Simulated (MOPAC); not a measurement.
# CH7FOSSi2 (SMILES CO[SiH2]S[SiH2]F): a chain of runs, part 2 of 4

MOPAC 23.2.5. Earlier steps stand in the parts before.

### 3 The harmonic vibrations at PM6-D3H4 (run 2)

The input, run.mop:

```
PM6-D3H4 LET FORCE THERMO(200,400,100) AUX(PRECISION=6) THREADS=1
CH7FOSSi2 frequencies

C     -2.125559 1     0.289102 1     0.378753 1
O     -0.970881 1    -0.324884 1     0.902376 1
Si     0.383476 1    -0.924101 1     1.373225 1
S      2.064886 1    -0.308930 1     0.239036 1
Si     1.716530 1     0.532678 1    -1.636935 1
F      0.549363 1     1.613769 1    -1.543113 1
H     -2.971073 1    -0.406326 1     0.596042 1
H     -2.229903 1     1.266154 1     0.909303 1
H     -1.953941 1     0.419846 1    -0.714455 1
H      0.615736 1    -0.483234 1     2.741469 1
H      0.260744 1    -2.370135 1     1.265892 1
H      1.265396 1    -0.429545 1    -2.637345 1
H      2.928059 1     1.235115 1    -2.048352 1
```

Run with:

```bash
$ mopac run.mop
```

run.out, shortened:

```text
MOPAC v23.2.5
PM6-D3H4 CALCULATION RESULTS
[...]
           Empirical Formula: C H7 O Si2 S F  =    13 atoms
      MOLECULAR POINT GROUP   :   C1
[...]
 DIPOLE           X         Y         Z       TOTAL
 POINT-CHG.    -2.410    -1.040    -1.739     3.149
 HYBRID         0.115     0.178     0.978     1.000
 SUM           -2.296    -0.862    -0.761     2.568
          GRADIENT NORM =   5.27999
                              **** WARNING ****
[...]
           GRADIENT NORM SHOULD BE LESS THAN ABOUT 1.0 FOR THERMO
[...]
          ZERO POINT ENERGY      47.678 KCAL/MOL
[...]
 FREQUENCY            33.17         C  1 -- O  2         +18.7% (999.0%)      0.0%
[...]
 FREQUENCY            49.51         C  1 -- H  8         +18.9% (593.0%)     74.1%
[...]
 FREQUENCY          2148.76         Si 3 -- H 11         +66.4% ( 81.1%)     98.4%
[...]
 FREQUENCY          2645.57         C  1 -- H  8         +66.1% ( 84.3%)     99.8%
[...]
 FREQUENCY          2648.04         C  1 -- H  9         +49.4% ( 72.9%)     98.5%
[...]
 FREQUENCY          2804.90         C  1 -- H  9         +35.0% ( 55.6%)     98.1%
[...]
 * JOB ENDED NORMALLY *
[...]
```

Run time: 1 s. Hardware: 1 thread of Arm Neoverse N1, shared host.

### 4 The charge distribution at PM6-D3H4 (run 3)

run.mop: that of step 3 with these lines changed.

```diff
@@ -1,3 +1,3 @@
-PM6-D3H4 LET FORCE THERMO(200,400,100) AUX(PRECISION=6) THREADS=1
-CH7FOSSi2 frequencies
+PM6-D3H4 MULLIK 1SCF BONDS ENPART AUX(PRECISION=9) THREADS=1
+CH7FOSSi2, PM6-D3H4
```

Run with:

```bash
$ mopac run.mop
```

run.out:

```text
MOPAC v23.2.5
PM6-D3H4 CALCULATION RESULTS

 *  PM6-D3H4   - CORRECT DISPERSION AND HYDROGEN BOND TERMS USING THE D3H4 METHOD
 *  1SCF       - DO 1 SCF AND THEN STOP
 *  THREADS=1  - MULTI-THREADING NOT USED
 *  AUX        - OUTPUT AUXILIARY INFORMATION
 *  ENPART     - ENERGY TO BE PARTITIONED INTO COMPONENTS
 *  BONDS      - FINAL BOND-ORDER MATRIX TO BE PRINTED
 *  MULLIK     - THE MULLIKEN ANALYSIS TO BE PERFORMED
PM6-D3H4 MULLIK 1SCF BONDS ENPART AUX(PRECISION=9) THREADS=1
 CH7FOSSi2, PM6-D3H4

   ATOM   CHEMICAL          X               Y               Z
  NUMBER   SYMBOL      (ANGSTROMS)     (ANGSTROMS)     (ANGSTROMS)

     1       C         -2.12555900  *   0.28910200  *   0.37875300  *
     2       O         -0.97088100  *  -0.32488400  *   0.90237600  *
     3      Si          0.38347600  *  -0.92410100  *   1.37322500  *
     4       S          2.06488600  *  -0.30893000  *   0.23903600  *
     5      Si          1.71653000  *   0.53267800  *  -1.63693500  *
     6       F          0.54936300  *   1.61376900  *  -1.54311300  *
     7       H         -2.97107300  *  -0.40632600  *   0.59604200  *
     8       H         -2.22990300  *   1.26615400  *   0.90930300  *
     9       H         -1.95394100  *   0.41984600  *  -0.71445500  *
    10       H          0.61573600  *  -0.48323400  *   2.74146900  *
    11       H          0.26074400  *  -2.37013500  *   1.26589200  *
    12       H          1.26539600  *  -0.42954500  *  -2.63734500  *
    13       H          2.92805900  *   1.23511500  *  -2.04835200  *

          CARTESIAN COORDINATES

    NO.       ATOM           X           Y           Z

     1         C         -2.1256      0.2891      0.3788
     2         O         -0.9709     -0.3249      0.9024
     3        Si          0.3835     -0.9241      1.3732
     4         S          2.0649     -0.3089      0.2390
     5        Si          1.7165      0.5327     -1.6369
     6         F          0.5494      1.6138     -1.5431
     7         H         -2.9711     -0.4063      0.5960
     8         H         -2.2299      1.2662      0.9093
     9         H         -1.9539      0.4198     -0.7145
    10         H          0.6157     -0.4832      2.7415
    11         H          0.2607     -2.3701      1.2659
    12         H          1.2654     -0.4295     -2.6373
    13         H          2.9281      1.2351     -2.0484

           Empirical Formula: C H7 O Si2 S F  =    13 atoms

      MOLECULAR POINT GROUP   :   C1

      RHF CALCULATION, NO. OF DOUBLY OCCUPIED LEVELS = 19

 -------------------------------------------------------------------------------
 PM6-D3H4 MULLIK 1SCF BONDS ENPART AUX(PRECISION=9) THREADS=1
 CH7FOSSi2, PM6-D3H4

     1SCF WAS SPECIFIED, SO BFGS WAS NOT USED
     SCF FIELD WAS ACHIEVED

                              PM6-D3H4 CALCULATION

          FINAL HEAT OF FORMATION =       -195.18525 KCAL/MOL =    -816.65508 KJ/MOL

          COSMO AREA              =        168.15 SQUARE ANGSTROMS
          COSMO VOLUME            =        172.90 CUBIC ANGSTROMS

          IONIZATION POTENTIAL    =          9.222009 EV
          HOMO LUMO ENERGIES (EV) =         -9.222 -0.308
          NO. OF FILLED LEVELS    =         19
          MOLECULAR WEIGHT        =        142.2951         POINT GROUP:  C1

          MOLECULAR DIMENSIONS (Angstroms)

            Atom       Atom       Distance
            H    13    H     7     6.66985
            H    10    H    12     4.68576
            H     8    H    11     4.19275

          SCF CALCULATIONS        =          1

          WALL-CLOCK TIME         =      0.027 SECONDS
          COMPUTATION TIME        =      0.025 SECONDS

   ATOM   CHEMICAL          X               Y               Z
  NUMBER   SYMBOL      (ANGSTROMS)     (ANGSTROMS)     (ANGSTROMS)

     1       C         -2.12555900  *   0.28910200  *   0.37875300  *
     2       O         -0.97088100  *  -0.32488400  *   0.90237600  *
     3      Si          0.38347600  *  -0.92410100  *   1.37322500  *
     4       S          2.06488600  *  -0.30893000  *   0.23903600  *
     5      Si          1.71653000  *   0.53267800  *  -1.63693500  *
     6       F          0.54936300  *   1.61376900  *  -1.54311300  *
     7       H         -2.97107300  *  -0.40632600  *   0.59604200  *
     8       H         -2.22990300  *   1.26615400  *   0.90930300  *
     9       H         -1.95394100  *   0.41984600  *  -0.71445500  *
    10       H          0.61573600  *  -0.48323400  *   2.74146900  *
    11       H          0.26074400  *  -2.37013500  *   1.26589200  *
    12       H          1.26539600  *  -0.42954500  *  -2.63734500  *
    13       H          2.92805900  *   1.23511500  *  -2.04835200  *

                             CARTESIAN COORDINATES

   1    C       -2.125559000     0.289102000     0.378753000
   2    O       -0.970881000    -0.324884000     0.902376000
   3   Si        0.383476000    -0.924101000     1.373225000
   4    S        2.064886000    -0.308930000     0.239036000
   5   Si        1.716530000     0.532678000    -1.636935000
   6    F        0.549363000     1.613769000    -1.543113000
   7    H       -2.971073000    -0.406326000     0.596042000
   8    H       -2.229903000     1.266154000     0.909303000
   9    H       -1.953941000     0.419846000    -0.714455000
  10    H        0.615736000    -0.483234000     2.741469000
  11    H        0.260744000    -2.370135000     1.265892000
  12    H        1.265396000    -0.429545000    -2.637345000
  13    H        2.928059000     1.235115000    -2.048352000

           Empirical Formula: C H7 O Si2 S F  =    13 atoms

      MOLECULAR POINT GROUP   :   C1

                  EIGENVALUES
 -40.31751 -30.40676 -29.86970 -25.62772 -19.06080 -17.93115 -16.73334 -16.72690
 -15.67049 -15.56546 -15.15791 -14.24346 -12.69560 -12.51815 -11.57441 -11.03356
 -10.77344  -9.71675  -9.22201  -0.30838  -0.17032   0.23438   0.34248   0.50830
   0.75599   1.03196   1.20770   1.30600   1.48678   1.59234   1.79307   1.94133
   1.95769   2.13539   2.29770   2.40632   2.96288   3.64424   4.47730   4.67028
   4.74540   4.83122   4.86789   5.00760   5.05956   5.85921

              NET ATOMIC CHARGES AND DIPOLE CONTRIBUTIONS

  ATOM NO.   TYPE          CHARGE      No. of ELECS.   s-Pop       p-Pop       d-Pop
    1          C          -0.097967        4.0980     1.11050     2.98746
    2          O          -0.435730        6.4357     1.59862     4.83711
    3         Si           0.377759        3.6222     1.11128     1.45143     1.05953
    4          S          -0.527951        6.5280     1.86931     4.59397     0.06467
    5         Si           0.560486        3.4395     1.12269     1.36506     0.95177
    6          F          -0.344653        7.3447     1.93068     5.41397
    7          H           0.144243        0.8558     0.85576
    8          H           0.148060        0.8519     0.85194
    9          H           0.151132        0.8489     0.84887
   10          H           0.011335        0.9887     0.98867
   11          H           0.009996        0.9900     0.99000
   12          H          -0.001401        1.0014     1.00140
   13          H           0.004692        0.9953     0.99531
 DIPOLE           X         Y         Z       TOTAL
 POINT-CHG.    -2.756    -0.773    -1.311     3.148
 HYBRID         0.302     0.779     0.548     0.999
 SUM           -2.453     0.007    -0.763     2.569

          ATOMIC ORBITAL ELECTRON POPULATIONS

     Atom    s        px        py        pz      x^2-y^2     xz        z^2       yz        xy
    1  C   1.11050   0.84553   1.05707   1.08486
    2  O   1.59862   1.44914   1.68483   1.70314
    3 Si   1.11128   0.32344   0.58654   0.54146   0.31180   0.21029   0.29611   0.07699   0.16433
    4  S   1.86931   1.51136   1.67274   1.40988   0.01402   0.01527   0.01371   0.01028   0.01139
    5 Si   1.12269   0.46000   0.45274   0.45231   0.15007   0.13764   0.16361   0.25840   0.24204
    6  F   1.93068   1.76002   1.77617   1.87778
    7  H   0.85576
    8  H   0.85194
    9  H   0.84887
   10  H   0.98867
   11  H   0.99000
   12  H   1.00140
   13  H   0.99531

          BONDING CONTRIBUTION OF EACH M.O.

  0.3138  1.3699  0.6645  1.7119  1.8026  1.4027  1.3876  1.3815  0.5204  0.5178
  1.6444  1.4889  1.5873  1.4608  1.8900  1.8250  1.9494  1.1964  1.0108 -0.3926
 -0.7986 -0.2923 -0.2573 -0.2566 -0.2865 -0.5966 -0.5112 -0.3869 -0.4426 -0.7990
 -0.4060 -0.4574 -0.4885 -0.3801 -0.7611 -0.6696 -1.1532 -1.2574 -1.8121 -1.6671
 -1.8838 -1.9471 -1.9390 -1.8990 -1.8889 -1.4950

            (VALENCIES)   BOND ORDERS

     1  C     (3.813)     7  H 0.967     8  H 0.966     9  H 0.965     2  O 0.873     3 Si 0.027

     2  O     (2.374)     3 Si 1.465     1  C 0.873     4  S 0.014

     3 Si     (4.498)     2  O 1.465     4  S 0.987    11  H 0.957    10  H 0.957     5 Si 0.072     1  C 0.027

     4  S     (2.192)     5 Si 1.111     3 Si 0.987    12  H 0.017    11  H 0.015     6  F 0.015     2  O 0.014
                         10  H 0.014    13  H 0.014

     5 Si     (4.199)     4  S 1.111     6  F 1.084    12  H 0.961    13  H 0.960     3 Si 0.072

     6  F     (1.116)     5 Si 1.084     4  S 0.015

     7  H     (0.979)     1  C 0.967

     8  H     (0.978)     1  C 0.966

     9  H     (0.977)     1  C 0.965

    10  H     (1.000)     3 Si 0.957     4  S 0.014    11  H 0.013

    11  H     (1.000)     3 Si 0.957     4  S 0.015    10  H 0.013

    12  H     (1.000)     5 Si 0.961     4  S 0.017    13  H 0.012

    13  H     (1.000)     5 Si 0.960     4  S 0.014    12  H 0.012

            For more detail of energy partitioning, add keyword 'LARGE'

                    Total contribution from hydrogen bonds:         0.000 disp.:   -1.318 Tot:    -1.318 kcal/mol

***  SUMMARY OF ENERGY PARTITION  ***
 ---------------------------------------
     ONE-CENTER TERMS

 ELECTRON-NUCLEAR  (ONE-ELECTRON)        -1978.8885 EV
 ELECTRON-ELECTRON (TWO-ELECTRON)          812.9561 EV

 TOTAL OF ONE-CENTER TERMS               -1165.9323 EV
 ---------------------------------------
     TWO-CENTER TERMS

 RESONANCE ENERGY                         -142.0784 EV
 EXCHANGE ENERGY                           -53.6554 EV

 EXCHANGE + RESONANCE ENERGY:             -195.7338 EV

 ELECTRON-ELECTRON REPULSION              2709.3529 EV
 ELECTRON-NUCLEAR ATTRACTION             -5486.0306 EV
 NUCLEAR-NUCLEAR REPULSION                2833.0304 EV

 TOTAL ELECTROSTATIC INTERACTION            56.3527 EV

 GRAND TOTAL OF TWO-CENTER TERMS          -139.3811 EV
 ---------------------------------------
 ETOT (EONE + ETWO)                      -1305.3134 EV

           MULLIKEN POPULATION ANALYSIS

        MULLIKEN POPULATIONS AND CHARGES

      NO.  ATOM   POPULATION      CHARGE
        1    C     4.205237     -0.205237
        2    O     6.538188     -0.538188
        3   Si     3.312478      0.687522
        4    S     6.968316     -0.968316
        5   Si     3.145837      0.854163
        6    F     7.390899     -0.390899
        7    H     0.815145      0.184855
        8    H     0.810519      0.189481
        9    H     0.806989      0.193011
       10    H     0.994283      0.005717
       11    H     0.996409      0.003591
       12    H     1.012634     -0.012634
       13    H     1.003067     -0.003067

 *                    *
 * JOB ENDED NORMALLY *
 *                    *

 TOTAL JOB TIME:             0.04 SECONDS

 == MOPAC DONE ==
```

Wall time 0.06 s (1 thread of Arm Neoverse N1, shared host).

Atomic charges (e):

| atom | program's own | Mulliken |
| --- | --- | --- |
| C1 | -0.098 | -0.205 |
| O2 | -0.436 | -0.538 |
| Si3 | +0.378 | +0.688 |
| S4 | -0.528 | -0.968 |
| Si5 | +0.560 | +0.854 |
| F6 | -0.345 | -0.391 |
| H7 | +0.144 | +0.185 |
| H8 | +0.148 | +0.189 |
| H9 | +0.151 | +0.193 |
| H10 | +0.011 | +0.006 |
| H11 | +0.010 | +0.004 |
| H12 | -0.001 | -0.013 |
| H13 | +0.005 | -0.003 |

(Part 2 of 4 ends here.)
